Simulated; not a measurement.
# ScTiTe3: from a guess to a relaxed structure, part 2 of 3

Where does this trial cell of ScTiTe3 go when cell and atoms are let free?

DFT PBE, scalar-relativistic, plane waves, PAW. Earlier steps stand in the parts before.

### 3 A loose first relaxation

Contents of input.yaml:

```yaml
crystal:
  lattice:
    - [3.11230834, 1.79689206, 4.20363421]
    - [-3.11230834, 1.79689206, 4.20363421]
    - [0.0, -3.59378411, 4.20363421]
  atoms:
    - { symbol: Sc, position: [0.0, 0.0, 0.0] }
    - { symbol: Ti, position: [0.5, 0.5, 0.5] }
    - { symbol: Te, position: [0.0, 0.0, 0.5] }
    - { symbol: Te, position: [0.5, 0.0, 0.0] }
    - { symbol: Te, position: [0.0, 0.5, 0.0] }
basis:
  ecutwfc: 420
kpoints:
  mp_grid: { grid: [6, 6, 6] }
hamiltonian:
  xc: pbe
scf:
  occupations: { method: gaussian, width: 0.1 }
  lower_state_search: "off"
output:
  forces: true
  stress: true
  eigenvalues: true
relax:
  adjacent_minimum: "off"
  f_tol: 0.04
  max_steps: 70
  cell: { stress_tol: 0.4 }
```

Command:

```bash
$ dft run input.yaml --threads 1 --pin off --max-ram 2560MiB --backend cpu --events-out ev --progress --plain --runs-dir out
```

Output:

```text
Warning: RAYON_NUM_THREADS=1 ignored (pool sized by the plan → 1); use --threads N
Engine: dft, aarch64-unknown-linux-gnu
Pseudopotentials: kind: paw
Pseudopotential: Sc, paw, valence charge 11, recommended cutoff 420 eV (normal), Sc.paw
Pseudopotential: Ti, paw, valence charge 12, recommended cutoff 420 eV (normal), Ti.paw
Pseudopotential: Te, paw, valence charge 16, recommended cutoff 420 eV (normal), Te.paw
Functional definition: PBE
  parameter kappa = 0.804
  parameter beta = 0.06672455060314922
  exchange = pbe_x(kappa = kappa, mu = beta*pi^2/3)
  correlation = pbe_c(beta = beta)
Crystal: 5 atoms, lattice volume = 141.052 Å³
Basis set: ecut = 420 eV, 2781 PW (Γ), exchange–correlation on 80×80×80 points (8 copies of the dense FFT grid, shifted against one another)
Bands: 43, of which v1, the nominal top of the filled ones, is band 36 counted from 1 (35 counted from 0)
Symmetry: 12 space group operations
Space group: R-3m (ITA 166), of the structure as read, at distance tolerance 5.2e-5 Å
k-points: 32 of 216
Non-local potential: Sc, projectors of the file, l = 0: 3, l = 1: 2, l = 2: 3, l = 3: 1
Non-local potential: Ti, projectors of the file, l = 0: 3, l = 1: 2, l = 2: 3, l = 3: 1
Non-local potential: Te, projectors of the file, l = 0: 2, l = 1: 2, l = 2: 2, l = 3: 2
PAW form: soft (Blöchl's): semilocal exchange-correlation on the pseudo side does not see the compensation charge
PAW one-centre angular grid: Sc, 590 points (default); XC on 64 Gauss nodes
PAW one-centre angular grid: Ti, 590 points (default); XC on 64 Gauss nodes
PAW one-centre angular grid: Te, 590 points (default); XC on 64 Gauss nodes
Initial density: superposition of atomic densities (neutral atoms: chi_scale 0, normalization atom), corrected by the library's trained network
Initial wavefunctions: pseudopotential atomic-orbital guess
Functional: x = pbe(κ = 0.804, μ = 0.2195149727645171), c = pbe(β = 0.06672455060314922)
SCF iter   1: F=—  HF=-25574.361030 eV  |F-HF|=—  |Δ(HF+E_count)|=         —  Δρ=1.05e-2  dr2=2.42e-1  ethr=1.77e-3  ⟨swp⟩=6.2  Hψ=5366  notcnv=0
preconditioner: auto → LDOS  [metal: Δε(μ)=0.012 eV  Ē_g=6.194 eV  σ=0.100 eV  W_gap=0.07  n_scr=32 (ndim 8)  ℏωp=15.6 eV  f_vac=0.035  D(μ)=12.25/eV (n_scr^D=154)  β→1.0]
SCF iter   2: F=—  HF=-25574.332355 eV  |F-HF|=—  |Δ(HF+E_count)|=   2.87e-2  Δρ=4.39e-3  dr2=2.36e-2  ethr=3.40e-4  ⟨swp⟩=2.1  Hψ=1894  notcnv=0  defer=15
SCF iter   3: F=—  HF=-25574.336375 eV  |F-HF|=—  |Δ(HF+E_count)|=   4.02e-3  Δρ=4.77e-3  dr2=1.84e-2  ethr=3.33e-5  ⟨swp⟩=2.0  Hψ=2525  notcnv=0  defer=15
SCF iter   4: F=—  HF=-25574.331534 eV  |F-HF|=—  |Δ(HF+E_count)|=   4.84e-3  Δρ=1.05e-3  dr2=1.31e-3  ethr=2.59e-5  ⟨swp⟩=2.0  Hψ=2469  notcnv=0  defer=15
SCF iter   5: F=—  HF=-25574.331563 eV  |F-HF|=—  |Δ(HF+E_count)|=   2.90e-5  Δρ=2.12e-4  dr2=5.77e-5  ethr=1.85e-6  ⟨swp⟩=2.0  Hψ=1456  notcnv=0  defer=15
SCF iter   6: F=—  HF=-25574.331590 eV  |F-HF|=—  |Δ(HF+E_count)|=   2.71e-5  Δρ=6.24e-5  dr2=8.19e-6  ethr=8.13e-8  ⟨swp⟩=2.0  Hψ=1667  notcnv=0  defer=16
SCF iter   7: F=—  HF=-25574.331591 eV  |F-HF|=—  |Δ(HF+E_count)|=   6.32e-7  Δρ=1.19e-5  dr2=2.65e-7  ethr=1.15e-8  ⟨swp⟩=2.0  Hψ=1537  notcnv=0  defer=16
SCF iter   8: F=-25574.331591 eV  HF=-25574.331591 eV  |F-HF|=3.81e-8  |Δ(HF+E_count)|=   1.54e-7  Δρ=5.06e-6  dr2=5.91e-8  ethr=1.41e-10  ⟨swp⟩=8.8  Hψ=5431  notcnv=0
SCF 1 converged in 8 iterations: F = -25574.331591 eV  dr2 = 5.91e-8
relax step   1: F+E_penalty+E_count = -25574.33159063 eV  Δ(F+E_penalty+E_count) = +0.000e0 eV  max|allowed force component| = 7.883e-29 eV/Å  Δτ_max = 0.0000 Å  P = +5.949 GPa  Ω = 141.052 Å³  (8 SCF iters, dr2 threshold 1.00e-7 eV, accepted)
Crystal: 5 atoms, lattice volume = 160.004 Å³
Basis set: ecut = 420 eV, 3117 PW (Γ), exchange–correlation on 80×80×80 points (8 copies of the dense FFT grid, shifted against one another)
Initial density: handed on by an earlier stage of this run
Initial wavefunctions: those handed on with the density
iter 1 solved again at ethr=2.83e-3 eV; its pass at ethr=3.10e-3 eV (dr2=2.01e0 eV) is discarded
SCF iter   1: F=—  HF=-25574.873726 eV  |F-HF|=—  |Δ(HF+E_count)|=         —  Δρ=2.19e-2  dr2=2.05e0  ethr=2.83e-3  ⟨swp⟩=1.0  Hψ=7661  notcnv=0
preconditioner: auto → LDOS  [metal: Δε(μ)=0.007 eV  Ē_g=6.073 eV  σ=0.100 eV  W_gap=0.04  n_scr=32 (ndim 8)  ℏωp=14.7 eV  f_vac=0.064  D(μ)=13.10/eV (n_scr^D=154)  β→1.0]
SCF iter   2: F=—  HF=-25574.622284 eV  |F-HF|=—  |Δ(HF+E_count)|=   2.51e-1  Δρ=7.93e-3  dr2=7.84e-2  ethr=2.83e-3  ⟨swp⟩=3.2  Hψ=2125  notcnv=0
SCF iter   3: F=—  HF=-25574.645386 eV  |F-HF|=—  |Δ(HF+E_count)|=   2.31e-2  Δρ=9.64e-3  dr2=9.94e-2  ethr=1.10e-4  ⟨swp⟩=2.2  Hψ=2906  notcnv=0  defer=2
SCF iter   4: F=—  HF=-25574.621985 eV  |F-HF|=—  |Δ(HF+E_count)|=   2.34e-2  Δρ=1.79e-3  dr2=7.03e-3  ethr=1.10e-4  ⟨swp⟩=2.1  Hψ=2658  notcnv=0  defer=3
SCF iter   5: F=—  HF=-25574.621729 eV  |F-HF|=—  |Δ(HF+E_count)|=   2.56e-4  Δρ=3.89e-4  dr2=4.33e-4  ethr=9.91e-6  ⟨swp⟩=2.0  Hψ=1504  notcnv=0  defer=3
SCF iter   6: F=—  HF=-25574.621860 eV  |F-HF|=—  |Δ(HF+E_count)|=   1.32e-4  Δρ=4.25e-4  dr2=5.19e-4  ethr=6.10e-7  ⟨swp⟩=2.1  Hψ=2450  notcnv=0  defer=2
SCF iter   7: F=—  HF=-25574.621834 eV  |F-HF|=—  |Δ(HF+E_count)|=   2.68e-5  Δρ=7.06e-5  dr2=1.57e-5  ethr=6.10e-7  ⟨swp⟩=1.4  Hψ=1387  notcnv=0  defer=2
SCF iter   8: F=—  HF=-25574.621834 eV  |F-HF|=—  |Δ(HF+E_count)|=   7.97e-7  Δρ=2.09e-5  dr2=1.38e-6  ethr=2.21e-8  ⟨swp⟩=1.9  Hψ=1431  notcnv=0  defer=2
SCF iter   9: F=-25574.621834 eV  HF=-25574.621835 eV  |F-HF|=3.38e-8  |Δ(HF+E_count)|=   1.12e-7  Δρ=6.40e-6  dr2=5.15e-8  ethr=7.04e-10  ⟨swp⟩=8.0  Hψ=5960  notcnv=0
SCF 2 converged in 9 iterations: F = -25574.621834 eV  dr2 = 5.15e-8
relax step   2: F+E_penalty+E_count = -25574.62183447 eV  Δ(F+E_penalty+E_count) = -2.902e-1 eV  max|allowed force component| = 8.888e-30 eV/Å  Δτ_max = 0.0000 Å  P = -0.586 GPa  Ω = 160.004 Å³  energy of the carried Pulay correction = -2.799e-3 eV  (9 SCF iters, dr2 threshold 5.00e-7 eV, accepted)
Crystal: 5 atoms, lattice volume = 158.182 Å³
Basis set: ecut = 420 eV, 3069 PW (Γ), exchange–correlation on 80×80×80 points (8 copies of the dense FFT grid, shifted against one another)
iter 1 solved again at ethr=7.14e-5 eV; its pass at ethr=3.10e-3 eV (dr2=5.07e-2 eV) is discarded
SCF iter   1: F=—  HF=-25574.643600 eV  |F-HF|=—  |Δ(HF+E_count)|=         —  Δρ=3.20e-3  dr2=5.10e-2  ethr=7.14e-5  ⟨swp⟩=1.0  Hψ=6369  notcnv=0
preconditioner: auto → LDOS  [metal: Δε(μ)=0.004 eV  Ē_g=5.800 eV  σ=0.100 eV  W_gap=0.02  n_scr=32 (ndim 8)  ℏωp=14.8 eV  f_vac=0.048  D(μ)=14.49/eV (n_scr^D=172)  β→1.0]
SCF iter   2: F=—  HF=-25574.640490 eV  |F-HF|=—  |Δ(HF+E_count)|=   3.11e-3  Δρ=1.10e-3  dr2=4.73e-3  ethr=7.14e-5  ⟨swp⟩=1.4  Hψ=1396  notcnv=0
SCF iter   3: F=—  HF=-25574.640490 eV  |F-HF|=—  |Δ(HF+E_count)|=   7.34e-7  Δρ=8.72e-4  dr2=7.64e-4  ethr=6.67e-6  ⟨swp⟩=1.4  Hψ=1389  notcnv=0
SCF iter   4: F=—  HF=-25574.640364 eV  |F-HF|=—  |Δ(HF+E_count)|=   1.25e-4  Δρ=4.46e-4  dr2=1.93e-4  ethr=1.08e-6  ⟨swp⟩=2.0  Hψ=2511  notcnv=0
SCF iter   5: F=—  HF=-25574.640347 eV  |F-HF|=—  |Δ(HF+E_count)|=   1.78e-5  Δρ=1.07e-4  dr2=1.44e-5  ethr=2.72e-7  ⟨swp⟩=1.2  Hψ=1384  notcnv=0
SCF iter   6: F=—  HF=-25574.640347 eV  |F-HF|=—  |Δ(HF+E_count)|=   1.08e-7  Δρ=2.64e-5  dr2=1.13e-6  ethr=2.03e-8  ⟨swp⟩=2.7  Hψ=2281  notcnv=0
SCF iter   7: F=-25574.640347 eV  HF=-25574.640347 eV  |F-HF|=6.18e-8  |Δ(HF+E_count)|=   1.97e-7  Δρ=8.52e-6  dr2=1.44e-7  ethr=7.04e-10  ⟨swp⟩=6.6  Hψ=5263  notcnv=0
SCF 3 converged in 7 iterations: F = -25574.640347 eV  dr2 = 1.44e-7
relax step   3: F+E_penalty+E_count = -25574.64034687 eV  Δ(F+E_penalty+E_count) = -1.851e-2 eV  max|allowed force component| = 1.683e-28 eV/Å  Δτ_max = 0.0000 Å  P = -0.117 GPa  Ω = 158.182 Å³  energy of the carried Pulay correction = -2.565e-3 eV  (7 SCF iters, dr2 threshold 5.00e-7 eV, accepted)
Crystal: 5 atoms, lattice volume = 156.729 Å³
Basis set: ecut = 420 eV, 3049 PW (Γ), exchange–correlation on 80×80×80 points (8 copies of the dense FFT grid, shifted against one another)
iter 1 solved again at ethr=3.60e-4 eV; its pass at ethr=3.10e-3 eV (dr2=2.56e-1 eV) is discarded
SCF iter   1: F=—  HF=-25574.668296 eV  |F-HF|=—  |Δ(HF+E_count)|=         —  Δρ=7.52e-3  dr2=2.56e-1  ethr=3.60e-4  ⟨swp⟩=1.0  Hψ=6518  notcnv=0
preconditioner: auto → LDOS  [metal: Δε(μ)=0.013 eV  Ē_g=5.760 eV  σ=0.100 eV  W_gap=0.08  n_scr=32 (ndim 8)  ℏωp=14.8 eV  f_vac=0.033  D(μ)=13.42/eV (n_scr^D=160)  β→1.0]
SCF iter   2: F=—  HF=-25574.656511 eV  |F-HF|=—  |Δ(HF+E_count)|=   1.18e-2  Δρ=2.57e-3  dr2=1.18e-2  ethr=3.60e-4  ⟨swp⟩=1.1  Hψ=1380  notcnv=0
SCF iter   3: F=—  HF=-25574.658545 eV  |F-HF|=—  |Δ(HF+E_count)|=   2.03e-3  Δρ=3.86e-3  dr2=1.47e-2  ethr=1.67e-5  ⟨swp⟩=2.0  Hψ=2527  notcnv=0
SCF iter   4: F=—  HF=-25574.655489 eV  |F-HF|=—  |Δ(HF+E_count)|=   3.06e-3  Δρ=4.14e-4  dr2=2.18e-4  ethr=1.67e-5  ⟨swp⟩=2.0  Hψ=2162  notcnv=0
SCF iter   5: F=—  HF=-25574.655493 eV  |F-HF|=—  |Δ(HF+E_count)|=   3.39e-6  Δρ=7.26e-5  dr2=7.68e-6  ethr=3.07e-7  ⟨swp⟩=1.5  Hψ=1422  notcnv=0
SCF iter   6: F=—  HF=-25574.655496 eV  |F-HF|=—  |Δ(HF+E_count)|=   3.18e-6  Δρ=2.52e-5  dr2=6.40e-7  ethr=1.08e-8  ⟨swp⟩=2.7  Hψ=2762  notcnv=0
SCF iter   7: F=-25574.655496 eV  HF=-25574.655496 eV  |F-HF|=2.49e-7  |Δ(HF+E_count)|=   2.05e-7  Δρ=1.30e-5  dr2=3.27e-7  ethr=7.04e-10  ⟨swp⟩=7.0  Hψ=5980  notcnv=0
SCF 4 converged in 7 iterations: F = -25574.655496 eV  dr2 = 3.27e-7
relax step   4: F+E_penalty+E_count = -25574.65549572 eV  Δ(F+E_penalty+E_count) = -1.515e-2 eV  max|allowed force component| = 1.578e-29 eV/Å  Δτ_max = 0.0000 Å  P = +0.349 GPa  Ω = 156.729 Å³  energy of the carried Pulay correction = -2.399e-3 eV  (7 SCF iters, dr2 threshold 5.00e-7 eV, accepted)
Crystal: 5 atoms, lattice volume = 158.522 Å³
Basis set: ecut = 420 eV, 3121 PW (Γ), exchange–correlation on 80×80×80 points (8 copies of the dense FFT grid, shifted against one another)
iter 1 solved again at ethr=1.75e-4 eV; its pass at ethr=3.10e-3 eV (dr2=1.24e-1 eV) is discarded
SCF iter   1: F=—  HF=-25574.665604 eV  |F-HF|=—  |Δ(HF+E_count)|=         —  Δρ=5.47e-3  dr2=1.23e-1  ethr=1.75e-4  ⟨swp⟩=1.0  Hψ=6243  notcnv=0
preconditioner: auto → LDOS  [metal: Δε(μ)=0.000 eV  Ē_g=5.710 eV  σ=0.100 eV  W_gap=0.00  n_scr=32 (ndim 8)  ℏωp=14.7 eV  f_vac=0.034  D(μ)=14.04/eV (n_scr^D=172)  β→1.0]
SCF iter   2: F=—  HF=-25574.659346 eV  |F-HF|=—  |Δ(HF+E_count)|=   6.26e-3  Δρ=2.33e-3  dr2=5.34e-3  ethr=1.74e-4  ⟨swp⟩=1.4  Hψ=1388  notcnv=0
SCF iter   3: F=—  HF=-25574.659038 eV  |F-HF|=—  |Δ(HF+E_count)|=   3.07e-4  Δρ=1.69e-3  dr2=3.65e-3  ethr=7.52e-6  ⟨swp⟩=2.0  Hψ=2520  notcnv=0
SCF iter   4: F=—  HF=-25574.658575 eV  |F-HF|=—  |Δ(HF+E_count)|=   4.64e-4  Δρ=5.81e-4  dr2=8.04e-4  ethr=5.15e-6  ⟨swp⟩=1.1  Hψ=1380  notcnv=0
SCF iter   5: F=—  HF=-25574.658543 eV  |F-HF|=—  |Δ(HF+E_count)|=   3.15e-5  Δρ=8.82e-5  dr2=1.70e-5  ethr=1.13e-6  ⟨swp⟩=1.3  Hψ=1389  notcnv=0
SCF iter   6: F=—  HF=-25574.658574 eV  |F-HF|=—  |Δ(HF+E_count)|=   3.04e-5  Δρ=3.23e-5  dr2=3.28e-6  ethr=2.40e-8  ⟨swp⟩=2.1  Hψ=1998  notcnv=0
SCF iter   7: F=-25574.658574 eV  HF=-25574.658574 eV  |F-HF|=1.45e-8  |Δ(HF+E_count)|=   2.91e-7  Δρ=7.68e-6  dr2=7.34e-8  ethr=6.81e-10  ⟨swp⟩=3.0  Hψ=5288  notcnv=0
SCF 5 converged in 7 iterations: F = -25574.658574 eV  dr2 = 7.34e-8
relax step   5: F+E_penalty+E_count = -25574.65857382 eV  Δ(F+E_penalty+E_count) = -3.078e-3 eV  max|allowed force component| = 2.133e-28 eV/Å  Δτ_max = 0.0000 Å  P = -0.061 GPa  Ω = 158.522 Å³  energy of the carried Pulay correction = -2.670e-3 eV  (7 SCF iters, dr2 threshold 4.84e-7 eV, accepted)
Initial wavefunctions: pseudopotential atomic-orbital guess (no wavefunctions were taken with the density)
iter 1 solved again at ethr=2.99e-6 eV; its pass at ethr=3.10e-3 eV (dr2=2.12e-3 eV) is discarded
SCF iter   1: F=—  HF=-25574.659408 eV  |F-HF|=—  |Δ(HF+E_count)|=         —  Δρ=3.64e-4  dr2=8.22e-6  ethr=2.99e-6  ⟨swp⟩=3.0  Hψ=8340  notcnv=0
eigensolver tolerance schedule: the retry pair's looser diagonalisation over-reported the residual by 256.93 of it (diagonalisation noise at 0.33 of the residual, at the tolerance the schedule requests for it); recorded, not acted on — ethr = c·dr2/N_el stays at c = 1.0e-1
preconditioner: auto → LDOS  [metal: Δε(μ)=0.011 eV  Ē_g=5.666 eV  σ=0.100 eV  W_gap=0.06  n_scr=32 (ndim 8)  ℏωp=14.7 eV  f_vac=0.035  D(μ)=14.92/eV (n_scr^D=196)  β→1.0]
SCF iter   2: F=—  HF=-25574.661552 eV  |F-HF|=—  |Δ(HF+E_count)|=   2.14e-3  Δρ=2.13e-4  dr2=1.45e-4  ethr=1.16e-8  ⟨swp⟩=2.4  Hψ=2621  notcnv=0
SCF iter   3: F=—  HF=-25574.661546 eV  |F-HF|=—  |Δ(HF+E_count)|=   5.76e-6  Δρ=8.91e-5  dr2=2.71e-5  ethr=1.16e-8  ⟨swp⟩=2.0  Hψ=1990  notcnv=0
SCF iter   4: F=—  HF=-25574.661549 eV  |F-HF|=—  |Δ(HF+E_count)|=   3.32e-6  Δρ=8.57e-5  dr2=1.34e-5  ethr=1.16e-8  ⟨swp⟩=1.5  Hψ=1400  notcnv=0
SCF iter   5: F=—  HF=-25574.661547 eV  |F-HF|=—  |Δ(HF+E_count)|=   2.46e-6  Δρ=1.99e-5  dr2=1.16e-6  ethr=1.16e-8  ⟨swp⟩=1.3  Hψ=1389  notcnv=0
SCF iter   6: F=—  HF=-25574.661546 eV  |F-HF|=—  |Δ(HF+E_count)|=   8.10e-7  Δρ=2.15e-6  dr2=8.97e-9  ethr=1.63e-9  ⟨swp⟩=1.2  Hψ=1383  notcnv=0
SCF iter   7: F=-25574.661546 eV  HF=-25574.661546 eV  |F-HF|=2.79e-9  |Δ(HF+E_count)|=   1.38e-8  Δρ=1.06e-6  dr2=3.13e-9  ethr=4.51e-12  ⟨swp⟩=5.8  Hψ=4825  notcnv=0
SCF 6 converged in 7 iterations: F = -25574.661546 eV  dr2 = 3.13e-9
relax step   6: F+E_penalty+E_count = -25574.66154606 eV  Δ(F+E_penalty+E_count) = -2.972e-3 eV  max|allowed force component| = 5.133e-29 eV/Å  Δτ_max = 0.0000 Å  P = -0.044 GPa  Ω = 158.522 Å³  stress off target by 5.48e-2 GPa  SCF on the basis re-selected at this cell (its energy is not comparable with the rows above)  (7 SCF iters)
basis re-selected at this cell: Δ(F+E_penalty+E_count) = -2.972e-3 eV, ΔP = +0.016 GPa vs the last step (what re-selecting the basis moved, of the pressure what is left beyond the Pulay correction that the steps carried, after the strain that the cell walked since its last selection, with what the two solves' SCF thresholds leave and, on support functions, any second-order correction that the steps lacked; it is no measure of the basis error at this ecutwfc). This SCF's stress stands 5.48e-2 GPa from its target on what of the cell is left free (relax.cell.stress_tol is 4.00e-1 GPa) and its largest allowed force component is 5.13e-29 eV/Å (relax.f_tol is 4.00e-2 eV/Å): within both
SCF converged after 7 iterations
Free energy (F): -25574.661546 eV
Harris-Foulkes:  -25574.661546 eV  (|F-HF|=2.79e-9)
Internal energy: -25574.586987 eV  (E = F + TS)
E sigma→0 (E₀):  -25574.624266 eV
Entropy (-TS):   -0.074559 eV (-14.912 meV/atom)
Fermi energy:    8.782412 eV
--- Per-component energies (eV) ---
  E_band       = -1211.607961
  E_kinetic    = 1073.508621
  E_local      = -6393.117647  (includes V_loc(G=0)·N_el)
  E_nonlocal   = -833.878762
  E_hartree    = 3466.278931
  E_xc         = -572.400026
  E_vxc        = -560.485710  (∫ρ·V_xc dr)
  E_paw        = -15992.437586  (= ΣΔE_a)
  E_vpaw       = -1430.191202  (= ΣTr[D̂ρ^β])
  E_aug_tail   = -0.000441  (compensation charges beyond the density's cutoff)
  E_ewald      = -6322.540076
  E_smearing   = -0.074559  (= −TS)
  E_closure    = 0.000000  (closes the sum)
  Σ components = -25574.661546   (vs F -25574.661546, Δ=0.00e0)
--- Forces (eV/Å), atoms counted from 1 ---
  atom   1  Sc    -0.00000000     0.00000000     0.00000000
  atom   2  Ti     0.00000000     0.00000000    -0.00000000
  atom   3  Te    -0.00000000    -0.00000000    -0.00000000
  atom   4  Te     0.00000000     0.00000000    -0.00000000
  atom   5  Te    -0.00000000    -0.00000000     0.00000000
  max |Σ_I F_I| component: 7.99e-29 eV/Å
--- Stress (GPa, compression-positive) ---
       -0.038950      -0.000000      -0.000000
       -0.000000      -0.038950      -0.000000
       -0.000000      -0.000000      -0.054809
  P = ⅓ Tr σ = -0.0442 GPa (-0.442 kbar)
--- Band table (eV; the first three rows and the last of 32) ---
  k-point 0: bands = ["-49.1956", "-41.3366", "-28.5466", "-28.5428", "-28.5428", "-28.5202", "-28.5202", "-28.5044", "-28.4845", "-28.4743", "-28.4743", "-28.4446", "-28.4446", "-28.4401", "-28.4386", "-28.4253", "-28.4253", "-25.4871", "-25.4596", "-25.4596", "-20.0280", "-20.0280", "-20.0072", "-4.2556", "-2.0327", "-2.0327", "3.0519", "4.2936", "4.2936", "6.1379", "6.5048", "6.5048", "7.6755", "8.2387", "8.2387", "8.7504", "8.7688", "8.7688", "8.9502", "9.7655", "9.7655", "9.9039", "9.9039"]
  k-point 1: bands = ["-49.1956", "-41.3365", "-28.5453", "-28.5423", "-28.5404", "-28.5218", "-28.5204", "-28.5064", "-28.4841", "-28.4753", "-28.4742", "-28.4447", "-28.4444", "-28.4395", "-28.4390", "-28.4265", "-28.4255", "-25.4871", "-25.4596", "-25.4595", "-20.0279", "-20.0273", "-20.0064", "-4.1532", "-2.2030", "-2.0376", "3.2956", "4.1942", "4.4581", "5.9767", "6.2901", "6.3490", "7.8100", "8.0181", "8.3386", "8.5531", "8.7273", "8.7986", "8.9551", "9.4094", "9.6797", "9.7439", "10.0944"]
  k-point 2: bands = ["-49.1956", "-41.3364", "-28.5439", "-28.5389", "-28.5341", "-28.5261", "-28.5214", "-28.5114", "-28.4828", "-28.4778", "-28.4740", "-28.4448", "-28.4436", "-28.4400", "-28.4376", "-28.4295", "-28.4259", "-25.4871", "-25.4595", "-25.4593", "-20.0276", "-20.0261", "-20.0048", "-3.8837", "-2.5970", "-2.0473", "3.6447", "4.3499", "4.9332", "5.6486", "6.0470", "6.0911", "6.7945", "7.1563", "8.4536", "8.8558", "8.8777", "8.9048", "9.2293", "9.2808", "9.6711", "10.2102", "10.3006"]
  k-point 31: bands = ["-49.1956", "-41.3358", "-28.5475", "-28.5429", "-28.5429", "-28.5202", "-28.5202", "-28.5044", "-28.4900", "-28.4757", "-28.4757", "-28.4443", "-28.4443", "-28.4402", "-28.4390", "-28.4262", "-28.4262", "-25.4872", "-25.4597", "-25.4597", "-20.0232", "-20.0232", "-19.9981", "-3.8084", "-1.9920", "-1.9920", "2.2587", "3.8309", "3.9659", "3.9659", "5.8343", "5.8343", "8.3572", "8.7651", "8.7651", "8.8878", "8.8878", "8.9748", "9.2735", "9.6680", "9.6680", "10.5055", "10.5354"]
--- Relaxed structure (5 steps of the walk, 5 accepted, 1 SCFs on fresh bases) ---
  F+E_penalty+E_count = -25574.66154606 eV   max|allowed force component| = 5.133e-29 eV/Å   (the final SCF, on the basis selected at the relaxed cell)
  cell:  # Å, volume = 158.5217 Å³
    - [3.339567452231525, 1.9281001691496111, 4.103153308393288]
    - [-3.339567452231525, 1.9281001691496111, 4.103153308393288]
    - [1.1111965055307795e-33, -3.8562003334187387, 4.103153310686661]
  atoms:
    - { symbol: Sc, position: [2.4034854723434982e-34, 1.4133882276478784e-34, -3.9595831987441095e-35] }
    - { symbol: Ti, position: [0.4999999999999999, 0.4999999999999999, 0.49999999999999994] }
    - { symbol: Te, position: [0.0, 0.0, 0.5] }
    - { symbol: Te, position: [0.5, -2.7755575615628914e-17, 0.0] }
    - { symbol: Te, position: [-2.7755575615628914e-17, 0.5, 0.0] }
```

Run time: 66 s. Hardware: 1 thread of Arm Neoverse V2, shared host; peak memory 0.53 GiB.

Relaxation path:

```
step  E - E(step 1) (eV/cell)  largest force component (eV/Å)  pressure (GPa)  volume (Å³)
   1                   0.0000                          0.0000            5.95       141.05
   2                  -0.2902                          0.0000           -0.59       160.00
   3                  -0.3088                          0.0000           -0.12       158.18
   4                  -0.3239                          0.0000            0.35       156.73
   5                  -0.3270                          0.0000           -0.06       158.52
   6                  -0.3300                          0.0000           -0.04       158.52
```

Step 1 is the start. Step 6 repeats the geometry before it on a plane-wave basis chosen anew for that cell, so its energy need not be comparable with the rows above.

Lengths and angles in the start's conventional setting:

|  | before | after | change |
| --- | --- | --- | --- |
| a (Å) | 6.225 | 6.679 | +7.3 % |
| b (Å) | 6.225 | 6.679 | +7.3 % |
| c (Å) | 12.611 | 12.309 | -2.4 % |
| volume (Å³/atom) | 28.21 | 31.70 | +12.4 % |
| shortest distance (Å) | 2.765 | 2.815 | +1.8 % |
| space group (0.01 Å) | R-3m | R-3m | same |

The run keeps the 12 symmetry operations of the start, so it could not have lowered the symmetry.

[end of part 2 of 3]
